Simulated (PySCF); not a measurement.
# C37H42: NMR shifts, electronic excitations

Wanted: NMR shifts, electronic excitations for C37H42 (`C1[C@H]2C[C@H]3[C@@H]4C[C@H]5[C@@H]6C[C@@]78C[C@H]9[C@@H]%10C[C@@H]%11[C@H]%12C[C@H]%13C[C@@H]%11[C@]%11%14[C@@H]%10[C@@H]7[C@@](C2)([C@@H]6[C@H]14)[C@@]31[C@H]%11C[C@H]2C[C@@]51[C@@H]8[C@@]%14([C@@H]%132)[C@H]%129`).

Computed with PySCF 2.14.0 and routines of our own; the level stands in each step. Atoms count from 0.

### 1 The system as given

79 atoms, charge 0, multiplicity 1; geometry from: GFN2-xTB.

### 2 NMR shifts: GIAO LC-wPBE/def2-SV(P)

The job: settings as JSON, then the geometry in Å.

```
{"job": {"kind": "nmr", "basis": "def2-SV(P)", "pop": false, "xc": "LC-wPBE", "scf": {"level_shift": 0.2}}, "charge": 0, "multiplicity": 1}
C     -4.523664     1.025256     0.673719
C     -3.371736     1.546966     1.525140
C     -2.872893     0.431396     2.437734
C     -2.348442    -0.731063     1.592860
C     -3.503495    -1.265740     0.738589
C     -3.048663    -2.446856    -0.111139
C     -1.900423    -2.001043    -1.012102
C     -2.413055    -0.881973    -1.920238
C     -1.324971    -0.411574    -2.865386
C     -0.143625     0.117446    -2.056297
C      0.930257     0.585956    -3.034948
C      2.128733     1.092488    -2.257069
C      1.714836     2.253922    -1.357456
C      2.937169     2.779900    -0.622426
C      3.503419     1.655965     0.233774
C      3.919761     0.466026    -0.640849
C      4.497290    -0.690581     0.173453
C      3.469621    -1.107374     1.226813
C      3.238724     0.131055     2.090106
C      2.473833     1.169797     1.266722
C      1.209809     0.644652     0.534206
C      0.656429     1.769479    -0.361641
C     -0.566625     1.278124    -1.145399
C     -1.694017     0.821712    -0.212396
C     -2.231630     1.998496     0.617698
C     -2.865531     0.293252    -1.058922
C     -4.018362    -0.145063    -0.160770
C     -1.161203    -0.307628     0.692330
C      0.087449     0.152900     1.492520
C      0.534304    -1.028241     2.354794
C      1.099555    -2.117965     1.453291
C     -0.072955    -2.633559     0.618555
C     -0.701705    -1.490265    -0.195540
C      0.394618    -0.998725    -1.156062
C      1.625069    -0.507535    -0.379374
C      2.201354    -1.610677     0.515035
C      2.684598    -0.029337    -1.384018
H     -5.349202     0.701230     1.311786
H     -4.894552     1.817063     0.018375
H     -3.716241     2.394071     2.130358
H     -3.696562     0.074451     3.062419
H     -2.095693     0.806110     3.105411
H     -2.054456    -1.537603     2.267814
H     -4.310110    -1.592119     1.407188
H     -3.879993    -2.794133    -0.730652
H     -2.748005    -3.279910     0.525458
H     -1.573333    -2.846119    -1.630514
H     -3.267221    -1.254610    -2.499525
H     -0.990760    -1.234801    -3.502581
H     -1.711605     0.376713    -3.516699
H      1.224806    -0.243375    -3.683642
H      0.526731     1.378648    -3.670654
H      2.907703     1.428344    -2.953091
H      1.280956     3.052631    -1.971656
H      2.663142     3.626379     0.012065
H      3.687663     3.123735    -1.339383
H      4.384138     2.033482     0.767500
H      4.667577     0.802948    -1.369569
H      5.426595    -0.385367     0.660457
H      4.728201    -1.524034    -0.495244
H      3.876368    -1.919464     1.840578
H      2.775334    -0.096613     3.042684
H      4.215711     0.556171     2.344574
H      2.182439     2.009048     1.910595
H      0.373254     2.622094     0.265377
H     -0.936341     2.104703    -1.767525
H     -1.447749     2.440583     1.230979
H     -2.590313     2.775589    -0.062766
H     -3.208150     1.101928    -1.717231
H     -4.835126    -0.525178    -0.786429
H     -0.174313     0.986585     2.150471
H      1.228276    -0.725729     3.126760
H     -0.319088    -1.434001     2.898072
H      1.500080    -2.935915     2.064761
H      0.267989    -3.407120    -0.074890
H     -0.802412    -3.094294     1.283677
H      0.698324    -1.843099    -1.790205
H      2.504267    -2.456821    -0.117611
H      2.962035    -0.875964    -2.025895
```

With the program's defaults for keys left out, this is: GIAO LC-wPBE/def2-SV(P) NMR shielding, non-relativistic, gas phase.

Run with:

```console
OMP_NUM_THREADS=4 python large_run.py task.json out
```

The driver reads the jobs from task.json and runs them one after another.

Standard output:

```text
final grid: 521899 points
cycle   1  E = -1433.2849862461  dE =  1.257e+01  |g| = 6.543e-01  |ddm| = 1.064e+01
cycle   2  E = -1433.4529791079  dE = -1.680e-01  |g| = 2.021e-01  |ddm| = 1.396e+00
cycle   3  E = -1433.4697755277  dE = -1.680e-02  |g| = 1.021e-01  |ddm| = 6.649e-01
cycle   4  E = -1433.4727289009  dE = -2.953e-03  |g| = 1.613e-02  |ddm| = 2.428e-01
cycle   5  E = -1433.4728780313  dE = -1.491e-04  |g| = 6.484e-03  |ddm| = 8.331e-02
cycle   6  E = -1433.4728982993  dE = -2.027e-05  |g| = 1.975e-03  |ddm| = 2.873e-02
cycle   7  E = -1433.4729030190  dE = -4.720e-06  |g| = 6.410e-04  |ddm| = 1.028e-02
cycle   8  E = -1433.4729010146  dE =  2.004e-06  |g| = 2.408e-04  |ddm| = 3.889e-03
cycle   9  E = -1433.4729015010  dE = -4.864e-07  |g| = 8.303e-05  |ddm| = 1.522e-03
level shift removed, Fock matrix diagonalised once more
converged SCF energy = -1433.4729015010

GIAO shielding tensors (ppm)
atom      isotropic    diamagn.    paramagn.     s11        s22        s33       span
  0 C      162.263     256.729     -94.466    157.517    159.446    169.826     12.309
  1 C      174.106     249.040     -74.935    169.277    172.272    180.768     11.490
  2 C      168.358     255.497     -87.139    161.205    167.590    176.280     15.075
  3 C      168.968     250.171     -81.202    164.673    169.163    173.069      8.396
  4 C      163.930     252.988     -89.058    155.136    161.147    175.506     20.370
  5 C      166.796     258.299     -91.503    159.116    167.047    174.226     15.109
  6 C      159.914     250.646     -90.732    145.615    164.065    170.061     24.446
  7 C      163.099     254.283     -91.184    154.876    157.828    176.593     21.718
  8 C      153.694     259.131    -105.437    145.119    152.724    163.240     18.120
  9 C      170.612     245.796     -75.185    167.038    171.082    173.715      6.677
 10 C      153.866     258.781    -104.915    144.949    152.698    163.950     19.000
 11 C      163.658     254.470     -90.812    155.382    159.081    176.510     21.128
 12 C      163.885     251.422     -87.536    155.149    163.242    173.265     18.116
 13 C      162.054     257.928     -95.874    157.110    160.028    169.025     11.915
 14 C      160.607     253.783     -93.176    143.033    165.097    173.690     30.656
 15 C      163.814     255.072     -91.258    155.539    161.600    174.303     18.763
 16 C      159.015     256.340     -97.325    148.518    160.351    168.177     19.659
 17 C      168.699     247.660     -78.961    158.282    167.878    179.936     21.654
 18 C      162.151     257.456     -95.305    147.812    160.884    177.758     29.947
 19 C      161.327     247.996     -86.669    150.313    160.446    173.222     22.909
 20 C      165.026     247.481     -82.455    158.381    165.185    171.512     13.131
 21 C      162.550     255.122     -92.572    155.451    163.468    168.731     13.280
 22 C      150.199     256.917    -106.718    134.393    152.427    163.777     29.384
 23 C      167.576     248.029     -80.453    165.580    167.786    169.361      3.781
 24 C      163.122     256.021     -92.899    150.040    168.719    170.607     20.567
 25 C      154.928     255.613    -100.685    146.345    150.247    168.191     21.845
 26 C      164.304     255.888     -91.584    156.339    160.696    175.876     19.538
 27 C      162.122     249.832     -87.711    154.699    164.126    167.540     12.842
 28 C      164.542     254.972     -90.430    155.662    159.999    177.965     22.303
 29 C      173.217     258.645     -85.428    165.012    175.403    179.236     14.224
 30 C      167.846     252.542     -84.696    157.417    171.019    175.102     17.686
 31 C      159.657     259.740    -100.083    149.122    161.904    167.943     18.821
 32 C      166.876     248.596     -81.720    165.053    166.085    169.491      4.439
 33 C      146.498     260.583    -114.085    134.867    141.032    163.594     28.726
 34 C      169.208     251.956     -82.748    164.121    167.216    176.289     12.168
 35 C      155.033     253.756     -98.723    147.905    149.832    167.361     19.456
 36 C      155.621     254.110     -98.489    147.437    151.145    168.281     20.844
 37 H       30.796      26.968       3.828     26.649     27.058     38.681     12.032
 38 H       30.791      29.592       1.199     26.823     27.363     38.186     11.363
 39 H       30.600      27.685       2.916     25.443     26.689     39.669     14.226
 40 H       31.079      29.444       1.636     26.649     27.545     39.045     12.396
 41 H       30.637      36.082      -5.444     25.288     30.893     35.732     10.444
 42 H       30.212      38.260      -8.048     25.840     30.370     34.425      8.584
 43 H       30.660      30.299       0.361     25.297     28.259     38.424     13.127
 44 H       31.050      28.932       2.118     26.581     27.474     39.096     12.516
 45 H       30.392      33.879      -3.487     25.373     29.321     36.482     11.109
 46 H       31.204      34.745      -3.541     26.944     29.344     37.324     10.380
 47 H       30.760      31.514      -0.755     24.790     28.849     38.640     13.850
 48 H       31.031      34.144      -3.114     26.489     29.358     37.244     10.756
 49 H       31.037      33.611      -2.574     26.169     29.530     37.412     11.243
 50 H       31.066      34.014      -2.949     26.443     29.562     37.191     10.748
 51 H       31.033      33.402      -2.368     26.189     29.480     37.430     11.241
 52 H       30.784      31.300      -0.515     24.747     28.982     38.624     13.877
 53 H       30.875      33.483      -2.608     25.153     29.548     37.924     12.771
 54 H       30.709      32.268      -1.559     26.804     27.623     37.701     10.896
 55 H       30.836      28.145       2.691     26.431     27.388     38.689     12.258
 56 H       30.611      29.745       0.866     24.790     28.795     38.247     13.458
 57 H       30.723      29.145       1.578     25.113     28.693     38.364     13.251
 58 H       30.674      26.744       3.930     26.359     27.033     38.630     12.271
 59 H       30.772      30.524       0.248     26.872     27.714     37.730     10.858
 60 H       30.595      28.521       2.073     25.295     27.853     38.636     13.341
 61 H       29.618      36.235      -6.617     23.473     30.817     34.563     11.090
 62 H       30.987      29.139       1.848     26.469     28.343     38.149     11.679
 63 H       30.889      34.967      -4.078     27.686     28.590     36.390      8.705
 64 H       30.731      39.600      -8.869     24.674     32.621     34.899     10.225
 65 H       31.399      39.485      -8.086     27.033     31.531     35.634      8.601
 66 H       30.253      39.319      -9.066     24.916     32.521     33.320      8.404
 67 H       31.524      34.866      -3.342     26.328     30.708     37.537     11.209
 68 H       31.053      36.342      -5.289     26.394     30.327     36.438     10.044
 69 H       30.779      29.475       1.305     25.046     28.919     38.374     13.328
 70 H       30.557      40.300      -9.743     26.418     30.690     34.564      8.146
 71 H       30.061      37.203      -7.142     23.489     30.256     36.438     12.949
 72 H       30.764      37.758      -6.994     24.594     31.873     35.823     11.229
 73 H       30.586      31.623      -1.037     24.889     28.001     38.867     13.978
 74 H       31.488      35.875      -4.387     27.014     29.899     37.551     10.537
 75 H       30.196      37.717      -7.522     25.145     30.427     35.015      9.871
 76 H       31.528      41.141      -9.613     29.370     30.784     34.430      5.060
 77 H       31.094      36.732      -5.638     26.332     31.067     35.884      9.552
 78 H       31.143      36.455      -5.313     26.900     30.254     36.274      9.373
```

It took 2.5 min on 4 threads of Arm Neoverse V1, shared host; peak memory 5 GiB.

No reference compound was run at this level, so shieldings alone are listed.

```
atoms                       environment  σ (ppm)
  C33                  sp3 CH in a ring    146.5
  C22                  sp3 CH in a ring    150.2
   C8                 sp3 CH2 in a ring    153.7
  C10                 sp3 CH2 in a ring    153.9
  C25                  sp3 CH in a ring    154.9
  C35                  sp3 CH in a ring    155.0
  C36                  sp3 CH in a ring    155.6
  C16                 sp3 CH2 in a ring    159.0
  C31                 sp3 CH2 in a ring    159.7
   C6                  sp3 CH in a ring    159.9
  C14                  sp3 CH in a ring    160.6
  C19                  sp3 CH in a ring    161.3
  C13                 sp3 CH2 in a ring    162.1
  C27   quaternary sp3 carbon in a ring    162.1
  C18                 sp3 CH2 in a ring    162.2
   C0                 sp3 CH2 in a ring    162.3
  C21                  sp3 CH in a ring    162.6
   C7                  sp3 CH in a ring    163.1
  C24                 sp3 CH2 in a ring    163.1
  C11                  sp3 CH in a ring    163.7
  C15                  sp3 CH in a ring    163.8
  C12                  sp3 CH in a ring    163.9
   C4                  sp3 CH in a ring    163.9
  C26                  sp3 CH in a ring    164.3
  C28                  sp3 CH in a ring    164.5
  C20   quaternary sp3 carbon in a ring    165.0
   C5                 sp3 CH2 in a ring    166.8
  C32   quaternary sp3 carbon in a ring    166.9
  C23   quaternary sp3 carbon in a ring    167.6
  C30                  sp3 CH in a ring    167.8
   C2                 sp3 CH2 in a ring    168.4
  C17                  sp3 CH in a ring    168.7
   C3                  sp3 CH in a ring    169.0
  C34   quaternary sp3 carbon in a ring    169.2
   C9   quaternary sp3 carbon in a ring    170.6
  C29                 sp3 CH2 in a ring    173.2
   C1                  sp3 CH in a ring    174.1
  H61  hydrogen on an sp3 CH2 in a ring    29.62
  H71  hydrogen on an sp3 CH2 in a ring    30.06
  H75  hydrogen on an sp3 CH2 in a ring    30.20
```

Ring of atoms C0, C1, C2, C3, C4, C26: NICS(0) -1.8, NICS(1) -1.7, NICS(1)zz -5.0 ppm (means of both faces).

The two faces differ (NICS(1)zz 0.1 and -10.1 ppm).

Ring of atoms C0, C1, C23, C24, C25, C26: NICS(0) -1.7, NICS(1) -1.9, NICS(1)zz -2.8 ppm (means of both faces).

The two faces differ (NICS(1)zz 1.9 and -7.5 ppm).

Ring of atoms C1, C2, C3, C23, C24, C27: NICS(0) -2.2, NICS(1) -1.9, NICS(1)zz -3.2 ppm (means of both faces).

The two faces differ (NICS(1)zz -8.3 and 2.0 ppm).

### 3 Electronic excitations: TDDFT BHandHLYP/def2-SV(P)

Settings changed since step 2:

```diff
@@ -1,2 +1,2 @@
-{"job": {"kind": "nmr", "basis": "def2-SV(P)", "pop": false, "xc": "LC-wPBE", "scf": {"level_shift": 0.2}}, "charge": 0, "multiplicity": 1}
+{"job": {"kind": "uv", "basis": "def2-SV(P)", "grid": 1, "kgrid": 0, "vcut": 0.6, "nstates": 5, "ntriplets": 0, "tda": false, "delta": ["ip_vertical"], "pop": false, "xc": "BHandHLYP"}, "charge": 0, "multiplicity": 1}
 C     -4.523664     1.025256     0.673719
```

With the program's defaults for keys left out, this is: TDDFT BHandHLYP/def2-SV(P), vertical, gas phase, core orbitals frozen in the response, virtual orbitals cut by energy.

Standard output:

```text
start: PBE on a coarse grid of 59215 points
cycle   1  E = -1431.6301724639  dE =  5.779e+00  |g| = 1.184e+00  |ddm| = 1.142e+01
cycle   2  E = -1430.5921577505  dE =  1.038e+00  |g| = 2.373e+00  |ddm| = 6.845e+00
cycle   3  E = -1431.9977186358  dE = -1.406e+00  |g| = 4.339e-01  |ddm| = 6.003e+00
cycle   4  E = -1432.0358564993  dE = -3.814e-02  |g| = 1.297e-01  |ddm| = 1.259e+00
cycle   5  E = -1432.0394090471  dE = -3.553e-03  |g| = 4.118e-02  |ddm| = 3.094e-01
cycle   6  E = -1432.0396992262  dE = -2.902e-04  |g| = 2.036e-02  |ddm| = 1.175e-01
cycle   7  E = -1432.0397962618  dE = -9.704e-05  |g| = 2.476e-03  |ddm| = 3.920e-02
final grid: 248786 points
cycle   8  E = -1433.3566628976  dE = -5.840e-02  |g| = 9.365e-02  |ddm| = 2.555e+00
cycle   9  E = -1433.3570353579  dE = -3.725e-04  |g| = 9.806e-02  |ddm| = 5.526e-01
cycle  10  E = -1433.3592427206  dE = -2.207e-03  |g| = 1.829e-02  |ddm| = 2.518e-01
cycle  11  E = -1433.3593038945  dE = -6.117e-05  |g| = 9.287e-03  |ddm| = 6.707e-02
cycle  12  E = -1433.3593227687  dE = -1.887e-05  |g| = 1.262e-03  |ddm| = 1.815e-02
cycle  13  E = -1433.3593222559  dE =  5.128e-07  |g| = 2.647e-04  |ddm| = 2.910e-03
cycle  14  E = -1433.3593205158  dE =  1.740e-06  |g| = 7.794e-05  |ddm| = 7.610e-04
converged SCF energy = -1433.3593205158
Vertical ionisation energy (delta-SCF) = 8.2867 eV   <S^2> = 0.753

Static polarisability (au): isotropic 294.804, principal 271.572 281.171 331.670

Singlet excitations
state   eV       nm        f      main configurations
  1   7.9509    155.9   0.00014   H->L 0.90
  2   8.0985    153.1   0.00073   H-1->L 0.85
  3   8.2709    149.9   0.00469   H-2->L 0.41, H->L+2 0.24, H->L+1 0.08
  4   8.3356    148.7   0.02045   H->L+2 0.37, H-2->L 0.21, H->L+1 0.19
  5   8.3881    147.8   0.03485   H->L+1 0.55, H->L+2 0.23
```

It took 2.3 min on 4 threads of Arm Neoverse V1, shared host; peak memory 3.6 GiB.

The orbitals next to the gap, with their largest atomic shares:

```
orbital     eV                      atoms
 HOMO−4  -8.57  C14 6 %, C16 4 %, C31 4 %
 HOMO−3  -8.55           C34 7 %, C20 6 %
 HOMO−2  -8.19  C24 6 %, C32 5 %, C27 5 %
 HOMO−1  -7.90  C34 5 %, C35 5 %, C33 5 %
   HOMO  -7.73  C33 5 %, C34 4 %, C28 4 %
   LUMO   2.01                           
 LUMO+1   2.37           H43 4 %, H69 4 %
 LUMO+2   2.51  H70 6 %, H76 5 %, H66 5 %
 LUMO+3   2.65  H73 7 %, H65 6 %, H53 5 %
```

With each of the 5 states as a Gaussian band of 0.4 eV half-width at 1/e, the curve within the window shown has maxima at 149 nm (ε 2,400) L/(mol cm). Beyond the last state computed it falls off for lack of states. The curve at chosen wavelengths:

```csv
nm,ε (L/mol/cm)
143,1252
144,1563
145,1861
146,2118
147,2308
148,2413
149,2424
150,2345
151,2186
152,1969
153,1714
154,1446
155,1183
156,940
157,726
158,546
159,401
160,287
161,201
162,138
163,93
164,61
165,40
166,25
167,16
168,10
```

Further results of this job:

```
           property  computed
  dipole moment (D)      0.29
polarisability (Å³)     43.69
 HOMO–LUMO gap (eV)      9.74
      −ε(HOMO) (eV)      7.73
```

### 4 Electronic excitations: TDA HF/def2-SV(P)

Settings changed since step 3:

```diff
@@ -1,2 +1,2 @@
-{"job": {"kind": "uv", "basis": "def2-SV(P)", "grid": 1, "kgrid": 0, "vcut": 0.6, "nstates": 5, "ntriplets": 0, "tda": false, "delta": ["ip_vertical"], "pop": false, "xc": "BHandHLYP"}, "charge": 0, "multiplicity": 1}
+{"job": {"kind": "uv", "basis": "def2-SV(P)", "grid": 1, "kgrid": 0, "vcut": 0.3, "nstates": 1, "ntriplets": 0, "tda": true, "delta": [], "pop": false, "xc": "HF", "scf": {"aux": "def2-universal-jkfit"}}, "charge": 0, "multiplicity": 1}
 C     -4.523664     1.025256     0.673719
```

Level: TDA HF/def2-SV(P), vertical, gas phase, core orbitals frozen in the response, virtual orbitals cut by energy.

Standard output:

```text
final grid: 248786 points
cycle   1  E = -1424.1087734362  dE =  1.519e+01  |g| = 1.039e+00  |ddm| = 1.025e+01
cycle   2  E = -1424.5180013001  dE = -4.092e-01  |g| = 3.285e-01  |ddm| = 2.443e+00
cycle   3  E = -1424.5437489862  dE = -2.575e-02  |g| = 2.291e-01  |ddm| = 1.075e+00
cycle   4  E = -1424.5561776663  dE = -1.243e-02  |g| = 2.134e-02  |ddm| = 7.252e-01
cycle   5  E = -1424.5562906354  dE = -1.130e-04  |g| = 6.964e-03  |ddm| = 5.905e-02
cycle   6  E = -1424.5563031780  dE = -1.254e-05  |g| = 1.925e-03  |ddm| = 1.784e-02
cycle   7  E = -1424.5562943331  dE =  8.845e-06  |g| = 4.314e-04  |ddm| = 5.868e-03
cycle   8  E = -1424.5563080359  dE = -1.370e-05  |g| = 1.076e-04  |ddm| = 1.379e-03
cycle   9  E = -1424.5563035044  dE =  4.531e-06  |g| = 5.238e-05  |ddm| = 1.032e-03
converged SCF energy = -1424.5563035044

Static polarisability (au): isotropic 97.374, principal 92.239 96.318 103.565

Singlet excitations
state   eV       nm        f      main configurations
  1   9.9021    125.2   0.00033   H->L 0.69
```

Run time: 63 s. Hardware: 4 threads of Arm Neoverse V1, shared host; peak memory 3.3 GiB.

(Continued in part 2 of 2.)
